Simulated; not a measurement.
**Ba3C: which structure is lowest**

Which of 2 starting structures gives the lowest energy for Ba3C? Each is relaxed alike.

Program: an electronic-structure code. Level of theory: DFT PBE, scalar-relativistic, plane waves, PAW. These are calculated values, not measurements.

3 further runs of the same task are left out: 3 set aside as unsound or not needed.

### Step 1. The structure to begin with

Symmetry: Pm-3m, No. 221, cubic system. The conventional cell has a = 4.902 Å, b = 4.902 Å, c = 4.902 Å, α = 90.00°, β = 90.00°, γ = 90.00°. Around Ba (site symmetry 4/mmm) lie 8 Ba at 3.47 Å and 4 C at 3.47 Å. Around C (site symmetry m-3m) lie 12 Ba at 3.47 Å.

Structure file:

```
CELL_PARAMETERS angstrom
4.90236 0.00000 0.00000
0.00000 4.90236 0.00000
0.00000 0.00000 4.90236
ATOMIC_POSITIONS crystal
Ba 0.00000 0.50000 0.50000
Ba 0.50000 0.00000 0.50000
Ba 0.50000 0.50000 0.00000
C 0.00000 0.00000 0.00000
```

This is candidate A: Cu3Au (L1_2) type (Pm-3m, No. 221).

### Step 2. Probe: one point at the start (candidate A)

Contents of input.yaml:

```yaml
crystal:
  lattice:
    - [4.9023637003, 0.0, 0.0]
    - [0.0, 4.9023637003, 0.0]
    - [0.0, 0.0, 4.9023637003]
  atoms:
    - { symbol: Ba, position: [0.0, 0.5, 0.5] }
    - { symbol: Ba, position: [0.5, 0.0, 0.5] }
    - { symbol: Ba, position: [0.5, 0.5, 0.0] }
    - { symbol: C, position: [0.0, 0.0, 0.0] }
basis:
  ecutwfc: 420
kpoints:
  mp_grid: { grid: [4, 4, 4] }
hamiltonian:
  xc: pbe
scf:
  occupations: { method: gaussian, width: 0.1 }
  lower_state_search: "off"
output:
  forces: true
  stress: true
  eigenvalues: true
```

Command:

```bash
dft run input.yaml --threads 1 --pin off --max-ram 2560MiB --backend cpu --events-out ev --progress --plain --runs-dir out
```

Log (excerpt; [...] marks lines left out):

```text
Warning: RAYON_NUM_THREADS=1 ignored (pool sized by the plan → 1); use --threads N
[...]
Pseudopotentials: kind: paw
Pseudopotential: Ba, paw, valence charge 10, recommended cutoff 420 eV (normal), Ba.paw
Pseudopotential: C, paw, valence charge 4, recommended cutoff 420 eV (normal), C.paw
Functional definition: PBE
[...]
Crystal: 4 atoms, lattice volume = 117.819 Å³
Basis set: ecut = 420 eV, 2325 PW (Γ), exchange–correlation on 72×72×72 points (8 copies of the dense FFT grid, shifted against one another)
Bands: 21, of which v1, the nominal top of the filled ones, is band 17 counted from 1 (16 counted from 0)
Symmetry: 48 space group operations
Space group: Pm-3m (ITA 221), of the structure as read, at distance tolerance 4.9e-5 Å
[...]
SCF converged after 8 iterations
Free energy (F): -18094.986101 eV
[...]
E sigma→0 (E₀):  -18094.981941 eV
Entropy (-TS):   -0.008320 eV (-2.080 meV/atom)
Fermi energy:    10.625332 eV
[...]
--- Forces (eV/Å), atoms counted from 1 ---
  atom   1  Ba     0.00000000     0.00000000    -0.00000000
  atom   2  Ba    -0.00000000    -0.00000000     0.00000000
  atom   3  Ba     0.00000000     0.00000000    -0.00000000
  atom   4  C     -0.00000000     0.00000000    -0.00000000
[...]
--- Stress (GPa, compression-positive) ---
        2.385396       0.000000       0.000000
        0.000000       2.385396       0.000000
        0.000000       0.000000       2.385396
  P = ⅓ Tr σ = 2.3854 GPa (23.854 kbar)
--- Band table (eV; the first three rows and the last of 10) ---
[... band rows left out ...]
[...]
```

It took 3.4 s on 1 thread of Arm Neoverse V1, shared host; peak memory 0.34 GiB.

From the probe: pressure 2.4 GPa, largest force 0.00 eV/Å, gap on this mesh none (metal). The gap decides the next run's mesh: 10×10×10 points.

### Step 3. Relaxing cell and atoms (candidate A)

input.yaml: that of step 2 with these lines changed.

```diff
@@ -13,3 +13,3 @@
 kpoints:
-  mp_grid: { grid: [4, 4, 4] }
+  mp_grid: { grid: [10, 10, 10] }
 hamiltonian:
@@ -18,3 +18,2 @@
   occupations: { method: gaussian, width: 0.1 }
-  lower_state_search: "off"
 output:
@@ -23 +22,6 @@
   eigenvalues: true
+relax:
+  adjacent_minimum: "off"
+  f_tol: 0.01
+  max_steps: 80
+  cell: { stress_tol: 0.05 }
```

Command:

```bash
dft run input.yaml --threads 1 --pin off --max-ram 2560MiB --backend cpu --events-out ev --progress --plain --runs-dir out
```

Log:

```text
Warning: RAYON_NUM_THREADS=1 ignored (pool sized by the plan → 1); use --threads N
Engine: dft, aarch64-unknown-linux-gnu
[... 4 set-up lines as earlier in the session ...]
  parameter kappa = 0.804
  parameter beta = 0.06672455060314922
  exchange = pbe_x(kappa = kappa, mu = beta*pi^2/3)
  correlation = pbe_c(beta = beta)
Crystal: 4 atoms, lattice volume = 117.819 Å³
Basis set: ecut = 420 eV, 2325 PW (Γ), exchange–correlation on 72×72×72 points (8 copies of the dense FFT grid, shifted against one another)
Bands: 21, of which v1, the nominal top of the filled ones, is band 17 counted from 1 (16 counted from 0)
[... 2 set-up lines as earlier in the session ...]
k-points: 56 of 1000
Non-local potential: Ba, projectors of the file, l = 0: 3, l = 1: 2, l = 2: 2, l = 3: 2
Non-local potential: C, projectors of the file, l = 0: 2, l = 1: 2, l = 2: 1
PAW form: soft (Blöchl's): semilocal exchange-correlation on the pseudo side does not see the compensation charge
PAW one-centre angular grid: Ba, 194 points (default); XC on 64 Gauss nodes
PAW one-centre angular grid: C, 110 points (default); XC on 64 Gauss nodes
Initial density: superposition of atomic densities (neutral atoms: chi_scale 0, normalization atom), corrected by the library's trained network
Initial wavefunctions: pseudopotential atomic-orbital guess
Functional: x = pbe(κ = 0.804, μ = 0.2195149727645171), c = pbe(β = 0.06672455060314922)
SCF iter   1: F=—  HF=-18095.020160 eV  |F-HF|=—  |Δ(HF+E_count)|=         —  Δρ=6.76e-3  dr2=1.89e-1  ethr=1.77e-3  ⟨swp⟩=10.1  Hψ=7468  notcnv=0
preconditioner: auto → Kerker (q_TF=auto, 2.218 Å⁻¹)  [metal: Δε(μ)=0.015 eV  Ē_g=10.686 eV  σ=0.100 eV  W_gap=0.09  n_scr=18 (ndim 8)  ℏωp=18.1 eV  f_vac=0.000  D(μ)=3.04/eV (n_scr^D=18)]
SCF iter   2: F=—  HF=-18094.988426 eV  |F-HF|=—  |Δ(HF+E_count)|=   3.17e-2  Δρ=4.60e-3  dr2=7.95e-2  ethr=5.55e-4  ⟨swp⟩=1.3  Hψ=1647  notcnv=0  defer=1
SCF iter   3: F=—  HF=-18094.967697 eV  |F-HF|=—  |Δ(HF+E_count)|=   2.07e-2  Δρ=3.69e-3  dr2=3.88e-2  ethr=2.34e-4  ⟨swp⟩=2.7  Hψ=2196  notcnv=0  defer=1
SCF iter   4: F=—  HF=-18094.963658 eV  |F-HF|=—  |Δ(HF+E_count)|=   4.04e-3  Δρ=5.48e-4  dr2=2.81e-4  ethr=1.14e-4  ⟨swp⟩=1.9  Hψ=1374  notcnv=0  defer=1
SCF iter   5: F=—  HF=-18094.963650 eV  |F-HF|=—  |Δ(HF+E_count)|=   7.84e-6  Δρ=1.44e-4  dr2=4.76e-5  ethr=8.27e-7  ⟨swp⟩=2.1  Hψ=2038  notcnv=0  defer=1
SCF iter   6: F=—  HF=-18094.963648 eV  |F-HF|=—  |Δ(HF+E_count)|=   2.28e-6  Δρ=2.90e-5  dr2=1.32e-6  ethr=1.40e-7  ⟨swp⟩=2.0  Hψ=1421  notcnv=0  defer=2
SCF iter   7: F=-18094.963648 eV  HF=-18094.963648 eV  |F-HF|=1.24e-8  |Δ(HF+E_count)|=   4.58e-7  Δρ=5.69e-6  dr2=5.11e-8  ethr=2.94e-10  ⟨swp⟩=5.1  Hψ=6567  notcnv=0
SCF 1 converged in 7 iterations: F = -18094.963648 eV  dr2 = 5.11e-8
relax step   1: F+E_penalty+E_count = -18094.96364821 eV  Δ(F+E_penalty+E_count) = +0.000e0 eV  max|allowed force component| = 6.758e-29 eV/Å  Δτ_max = 0.0000 Å  P = +2.373 GPa  Ω = 117.819 Å³  (7 SCF iters, dr2 threshold 1.00e-7 eV, accepted)
Crystal: 4 atoms, lattice volume = 127.744 Å³
Basis set: ecut = 420 eV, 2517 PW (Γ), exchange–correlation on 72×72×72 points (8 copies of the dense FFT grid, shifted against one another)
Initial density: handed on by an earlier stage of this run
Initial wavefunctions: those handed on with the density
iter 1 solved again at ethr=1.16e-4 eV; its pass at ethr=3.10e-3 eV (dr2=3.96e-2 eV) is discarded
SCF iter   1: F=—  HF=-18095.053004 eV  |F-HF|=—  |Δ(HF+E_count)|=         —  Δρ=3.85e-3  dr2=4.06e-2  ethr=1.16e-4  ⟨swp⟩=1.3  Hψ=7750  notcnv=0
preconditioner: auto → Kerker (q_TF=auto, 2.188 Å⁻¹)  [metal: Δε(μ)=0.011 eV  Ē_g=10.718 eV  σ=0.100 eV  W_gap=0.06  n_scr=26 (ndim 8)  ℏωp=17.4 eV  f_vac=0.000  D(μ)=3.05/eV (n_scr^D=18)]
SCF iter   2: F=—  HF=-18095.047057 eV  |F-HF|=—  |Δ(HF+E_count)|=   5.95e-3  Δρ=2.38e-3  dr2=1.16e-2  ethr=1.16e-4  ⟨swp⟩=2.0  Hψ=1377  notcnv=0
SCF iter   3: F=—  HF=-18095.045043 eV  |F-HF|=—  |Δ(HF+E_count)|=   2.01e-3  Δρ=1.40e-3  dr2=6.37e-3  ethr=3.40e-5  ⟨swp⟩=2.0  Hψ=1822  notcnv=0
SCF iter   4: F=—  HF=-18095.043747 eV  |F-HF|=—  |Δ(HF+E_count)|=   1.30e-3  Δρ=2.67e-4  dr2=1.10e-4  ethr=1.87e-5  ⟨swp⟩=2.7  Hψ=2080  notcnv=0
SCF iter   5: F=—  HF=-18095.043792 eV  |F-HF|=—  |Δ(HF+E_count)|=   4.44e-5  Δρ=5.20e-5  dr2=9.49e-6  ethr=3.22e-7  ⟨swp⟩=2.5  Hψ=2049  notcnv=0
SCF iter   6: F=—  HF=-18095.043792 eV  |F-HF|=—  |Δ(HF+E_count)|=   8.19e-8  Δρ=1.50e-5  dr2=5.07e-7  ethr=2.79e-8  ⟨swp⟩=2.1  Hψ=1704  notcnv=0
SCF iter   7: F=-18095.043792 eV  HF=-18095.043792 eV  |F-HF|=1.28e-9  |Δ(HF+E_count)|=   7.63e-9  Δρ=4.16e-6  dr2=3.26e-8  ethr=1.18e-9  ⟨swp⟩=7.7  Hψ=6818  notcnv=0
SCF 2 converged in 7 iterations: F = -18095.043792 eV  dr2 = 3.26e-8
relax step   2: F+E_penalty+E_count = -18095.04379177 eV  Δ(F+E_penalty+E_count) = -8.014e-2 eV  max|allowed force component| = 7.100e-30 eV/Å  Δτ_max = 0.0000 Å  P = +0.421 GPa  Ω = 127.744 Å³  energy of the carried Pulay correction = -2.347e-3 eV  (7 SCF iters, dr2 threshold 4.00e-7 eV, accepted)
Crystal: 4 atoms, lattice volume = 130.110 Å³
iter 1 solved again at ethr=6.91e-6 eV; its pass at ethr=3.10e-3 eV (dr2=2.35e-3 eV) is discarded
SCF iter   1: F=—  HF=-18095.047209 eV  |F-HF|=—  |Δ(HF+E_count)|=         —  Δρ=8.96e-4  dr2=2.45e-3  ethr=6.91e-6  ⟨swp⟩=1.9  Hψ=7719  notcnv=0
preconditioner: auto → Kerker (q_TF=auto, 2.181 Å⁻¹)  [metal: Δε(μ)=0.010 eV  Ē_g=10.675 eV  σ=0.100 eV  W_gap=0.06  n_scr=26 (ndim 8)  ℏωp=17.2 eV  f_vac=0.000  D(μ)=2.88/eV (n_scr^D=18)]
SCF iter   2: F=—  HF=-18095.046902 eV  |F-HF|=—  |Δ(HF+E_count)|=   3.07e-4  Δρ=5.70e-4  dr2=7.06e-4  ethr=6.91e-6  ⟨swp⟩=2.0  Hψ=1504  notcnv=0
SCF iter   3: F=—  HF=-18095.046798 eV  |F-HF|=—  |Δ(HF+E_count)|=   1.03e-4  Δρ=2.96e-4  dr2=2.88e-4  ethr=2.08e-6  ⟨swp⟩=2.0  Hψ=1675  notcnv=0
SCF iter   4: F=—  HF=-18095.046763 eV  |F-HF|=—  |Δ(HF+E_count)|=   3.53e-5  Δρ=5.79e-5  dr2=1.19e-5  ethr=8.46e-7  ⟨swp⟩=2.5  Hψ=2098  notcnv=0
SCF iter   5: F=—  HF=-18095.046762 eV  |F-HF|=—  |Δ(HF+E_count)|=   9.27e-7  Δρ=1.19e-5  dr2=5.50e-7  ethr=3.50e-8  ⟨swp⟩=2.0  Hψ=1515  notcnv=0
SCF iter   6: F=-18095.046762 eV  HF=-18095.046762 eV  |F-HF|=3.39e-9  |Δ(HF+E_count)|=   3.01e-8  Δρ=3.36e-6  dr2=2.55e-8  ethr=1.18e-9  ⟨swp⟩=7.7  Hψ=6957  notcnv=0
SCF 3 converged in 6 iterations: F = -18095.046762 eV  dr2 = 2.55e-8
relax step   3: F+E_penalty+E_count = -18095.04676213 eV  Δ(F+E_penalty+E_count) = -2.970e-3 eV  max|allowed force component| = 4.421e-30 eV/Å  Δτ_max = 0.0000 Å  P = +0.058 GPa  Ω = 130.110 Å³  energy of the carried Pulay correction = -2.879e-3 eV  (6 SCF iters, dr2 threshold 4.00e-7 eV, accepted)
Crystal: 4 atoms, lattice volume = 130.498 Å³
iter 1 solved again at ethr=1.79e-7 eV; its pass at ethr=3.10e-3 eV (dr2=6.09e-5 eV) is discarded
SCF iter   1: F=—  HF=-18095.046728 eV  |F-HF|=—  |Δ(HF+E_count)|=         —  Δρ=1.46e-4  dr2=6.68e-5  ethr=1.79e-7  ⟨swp⟩=2.1  Hψ=7532  notcnv=0
preconditioner: auto → Kerker (q_TF=auto, 2.180 Å⁻¹)  [metal: Δε(μ)=0.015 eV  Ē_g=10.667 eV  σ=0.100 eV  W_gap=0.08  n_scr=26 (ndim 8)  ℏωp=17.2 eV  f_vac=0.000  D(μ)=2.84/eV (n_scr^D=18)]
SCF iter   2: F=—  HF=-18095.046754 eV  |F-HF|=—  |Δ(HF+E_count)|=   2.54e-5  Δρ=9.32e-5  dr2=1.92e-5  ethr=1.79e-7  ⟨swp⟩=2.0  Hψ=1423  notcnv=0
SCF iter   3: F=—  HF=-18095.046751 eV  |F-HF|=—  |Δ(HF+E_count)|=   2.46e-6  Δρ=4.68e-5  dr2=7.33e-6  ethr=5.64e-8  ⟨swp⟩=2.0  Hψ=1837  notcnv=0
SCF iter   4: F=—  HF=-18095.046749 eV  |F-HF|=—  |Δ(HF+E_count)|=   2.32e-6  Δρ=1.58e-5  dr2=1.01e-6  ethr=2.16e-8  ⟨swp⟩=2.2  Hψ=1890  notcnv=0
SCF iter   5: F=—  HF=-18095.046749 eV  |F-HF|=—  |Δ(HF+E_count)|=   1.89e-7  Δρ=2.90e-6  dr2=3.68e-8  ethr=2.98e-9  ⟨swp⟩=2.6  Hψ=1923  notcnv=0
SCF iter   6: F=-18095.046749 eV  HF=-18095.046749 eV  |F-HF|=1.09e-11  |Δ(HF+E_count)|=   3.00e-9  Δρ=6.03e-7  dr2=6.48e-10  ethr=2.50e-11  ⟨swp⟩=5.6  Hψ=5390  notcnv=0
SCF 4 converged in 6 iterations: F = -18095.046749 eV  dr2 = 6.48e-10
relax step   4: F+E_penalty+E_count = -18095.04674885 eV  Δ(F+E_penalty+E_count) = +1.328e-5 eV  max|allowed force component| = 3.706e-30 eV/Å  Δτ_max = 0.0000 Å  P = +0.002 GPa  Ω = 130.498 Å³  energy of the carried Pulay correction = -2.965e-3 eV  (6 SCF iters, dr2 threshold 8.50e-9 eV, accepted)
Initial wavefunctions: pseudopotential atomic-orbital guess (no wavefunctions were taken with the density)
iter 1 solved again at ethr=3.17e-7 eV; its pass at ethr=3.10e-3 eV (dr2=1.08e-4 eV) is discarded
SCF iter   1: F=—  HF=-18095.051347 eV  |F-HF|=—  |Δ(HF+E_count)|=         —  Δρ=1.91e-4  dr2=2.64e-5  ethr=3.17e-7  ⟨swp⟩=3.3  Hψ=10742  notcnv=0
preconditioner: auto → Kerker (q_TF=auto, 2.180 Å⁻¹)  [metal: Δε(μ)=0.014 eV  Ē_g=10.665 eV  σ=0.100 eV  W_gap=0.08  n_scr=26 (ndim 8)  ℏωp=17.2 eV  f_vac=0.000  D(μ)=2.84/eV (n_scr^D=18)]
SCF iter   2: F=—  HF=-18095.051401 eV  |F-HF|=—  |Δ(HF+E_count)|=   5.38e-5  Δρ=1.03e-4  dr2=1.40e-5  ethr=7.77e-8  ⟨swp⟩=2.0  Hψ=1442  notcnv=0
SCF iter   3: F=—  HF=-18095.051404 eV  |F-HF|=—  |Δ(HF+E_count)|=   3.35e-6  Δρ=6.56e-5  dr2=7.66e-7  ethr=4.12e-8  ⟨swp⟩=2.0  Hψ=1360  notcnv=0
SCF iter   4: F=—  HF=-18095.051410 eV  |F-HF|=—  |Δ(HF+E_count)|=   5.48e-6  Δρ=2.91e-6  dr2=4.98e-9  ethr=2.25e-9  ⟨swp⟩=2.0  Hψ=1747  notcnv=0
SCF iter   5: F=—  HF=-18095.051410 eV  |F-HF|=—  |Δ(HF+E_count)|=   5.85e-9  Δρ=3.80e-7  dr2=7.25e-10  ethr=1.46e-11  ⟨swp⟩=2.0  Hψ=1926  notcnv=0
SCF iter   6: F=-18095.051410 eV  HF=-18095.051410 eV  |F-HF|=1.82e-11  |Δ(HF+E_count)|=  5.82e-11  Δρ=1.17e-7  dr2=3.79e-11  ethr=1.00e-12  ⟨swp⟩=4.4  Hψ=5530  notcnv=0
SCF 5 converged in 6 iterations: F = -18095.051410 eV  dr2 = 3.79e-11
relax step   5: F+E_penalty+E_count = -18095.05140961 eV  Δ(F+E_penalty+E_count) = -4.661e-3 eV  max|allowed force component| = 1.685e-30 eV/Å  Δτ_max = 0.0000 Å  P = +0.048 GPa  Ω = 130.498 Å³  stress off target by 4.82e-2 GPa  SCF on the basis re-selected at this cell (its energy is not comparable with the rows above)  (6 SCF iters)
basis re-selected at this cell: Δ(F+E_penalty+E_count) = -4.661e-3 eV, ΔP = +0.046 GPa vs the last step (what re-selecting the basis moved, of the pressure what is left beyond the Pulay correction that the steps carried, after the strain that the cell walked since its last selection, with what the two solves' SCF thresholds leave and, on support functions, any second-order correction that the steps lacked; it is no measure of the basis error at this ecutwfc). This SCF's stress stands 4.82e-2 GPa from its target on what of the cell is left free (relax.cell.stress_tol is 5.00e-2 GPa) and its largest allowed force component is 1.68e-30 eV/Å (relax.f_tol is 1.00e-2 eV/Å): within both
SCF converged after 6 iterations
Free energy (F): -18095.051410 eV
Harris-Foulkes:  -18095.051410 eV  (|F-HF|=1.82e-11)
Internal energy: -18095.037227 eV  (E = F + TS)
E sigma→0 (E₀):  -18095.044319 eV
Entropy (-TS):   -0.014182 eV (-3.546 meV/atom)
Fermi energy:    9.445433 eV
--- Per-component energies (eV) ---
  E_band       = -118.415033
  E_kinetic    = 585.926270
  E_local      = -847.465714  (includes V_loc(G=0)·N_el)
  E_nonlocal   = 199.850235
  E_hartree    = 259.989346
  E_xc         = -550.260325
  E_vxc        = -464.274789  (∫ρ·V_xc dr)
  E_paw        = -15775.854121  (= ΣΔE_a)
  E_vpaw       = -112.429788  (= ΣTr[D̂ρ^β])
  E_aug_tail   = -0.000003  (compensation charges beyond the density's cutoff)
  E_ewald      = -1967.222917
  E_smearing   = -0.014182  (= −TS)
  E_closure    = 0.000000  (closes the sum)
  Σ components = -18095.051410   (vs F -18095.051410, Δ=0.00e0)
--- Forces (eV/Å), atoms counted from 1 ---
  atom   1  Ba     0.00000000     0.00000000     0.00000000
  atom   2  Ba     0.00000000    -0.00000000     0.00000000
  atom   3  Ba     0.00000000     0.00000000     0.00000000
  atom   4  C     -0.00000000    -0.00000000    -0.00000000
  max |Σ_I F_I| component: 6.08e-30 eV/Å
--- Stress (GPa, compression-positive) ---
        0.048197      -0.000000      -0.000000
       -0.000000       0.048197       0.000000
       -0.000000       0.000000       0.048197
  P = ⅓ Tr σ = 0.0482 GPa (0.482 kbar)
--- Band table (eV; the first three rows and the last of 56) ---
  k-point 0: bands = ["-19.3190", "-18.8100", "-18.8100", "-5.2541", "-5.2541", "-5.2541", "-4.0158", "-4.0158", "-4.0158", "-3.4576", "-3.4576", "-3.4576", "1.5616", "7.0513", "9.1372", "9.1372", "9.1372", "9.2717", "9.2717", "9.6886", "9.6886"]
  k-point 1: bands = ["-19.3085", "-18.8216", "-18.8097", "-5.2323", "-5.2323", "-5.2216", "-4.0274", "-4.0274", "-4.0236", "-3.5196", "-3.4783", "-3.4783", "1.5909", "7.1671", "8.9577", "9.1273", "9.1273", "9.1653", "9.3855", "9.6411", "9.7729"]
  k-point 2: bands = ["-19.2782", "-18.8545", "-18.8091", "-5.1705", "-5.1705", "-5.1251", "-4.0651", "-4.0651", "-4.0440", "-3.6912", "-3.5295", "-3.5295", "1.6676", "7.4946", "8.4343", "9.0720", "9.0720", "9.2438", "9.7146", "9.9176", "10.0634"]
  k-point 55: bands = ["-18.9764", "-18.9764", "-18.9764", "-5.9893", "-5.0526", "-5.0526", "-5.0526", "-3.5638", "-3.5638", "-3.3964", "-3.3964", "-3.3964", "1.6265", "8.9905", "8.9905", "8.9905", "9.4597", "9.4597", "9.4597", "10.5583", "11.6182"]
--- Relaxed structure (4 steps of the walk, 4 accepted, 1 SCFs on fresh bases) ---
  F+E_penalty+E_count = -18095.05140961 eV   max|allowed force component| = 1.685e-30 eV/Å   (the final SCF, on the basis selected at the relaxed cell)
  cell:  # Å, volume = 130.4981 Å³
    - [5.072258815930644, -9.790143883968448e-34, 1.6851887013388314e-33]
    - [-1.6209910365259234e-33, 5.072258815930644, 0.0]
    - [1.6851887013388314e-33, 0.0, 5.072258815930644]
  atoms:
    - { symbol: Ba, position: [7.529767174383748e-35, 0.5, 0.5] }
    - { symbol: Ba, position: [0.5, -9.821435444839453e-36, 0.5] }
    - { symbol: Ba, position: [0.5, 0.5, -1.4732153167250797e-35] }
    - { symbol: C, position: [2.2916682705021294e-35, -9.821435444875178e-36, 4.910717722405023e-36] }
```

It took 56 s on 1 thread of Arm Neoverse V1, shared host; peak memory 0.44 GiB.

Relaxation path:

| step | energy from step 1 (eV/cell) | largest force component (eV/Å) | pressure (GPa) | volume (Å³) |
| --- | --- | --- | --- | --- |
| 1 | 0.0000 | 0.0000 | 2.37 | 117.82 |
| 2 | -0.0801 | 0.0000 | 0.42 | 127.74 |
| 3 | -0.0831 | 0.0000 | 0.06 | 130.11 |
| 4 | -0.0831 | 0.0000 | 0.00 | 130.50 |
| 5 | -0.0878 | 0.0000 | 0.05 | 130.50 |

Step 1 is the start. Step 5 repeats the geometry before it on a plane-wave basis chosen anew for that cell, so its energy need not be comparable with the rows above.

|  | before | after | change |
| --- | --- | --- | --- |
| a (Å) | 4.902 | 5.072 | +3.5 % |
| b (Å) | 4.902 | 5.072 | +3.5 % |
| c (Å) | 4.902 | 5.072 | +3.5 % |
| volume (Å³/atom) | 29.45 | 32.62 | +10.8 % |
| shortest distance (Å) | 3.466 | 3.587 | +3.5 % |
| space group (0.01 Å) | Pm-3m | Pm-3m | same |

The run keeps the 48 symmetry operations of the start, so it could not have lowered the symmetry.

[end of part 1 of 4]
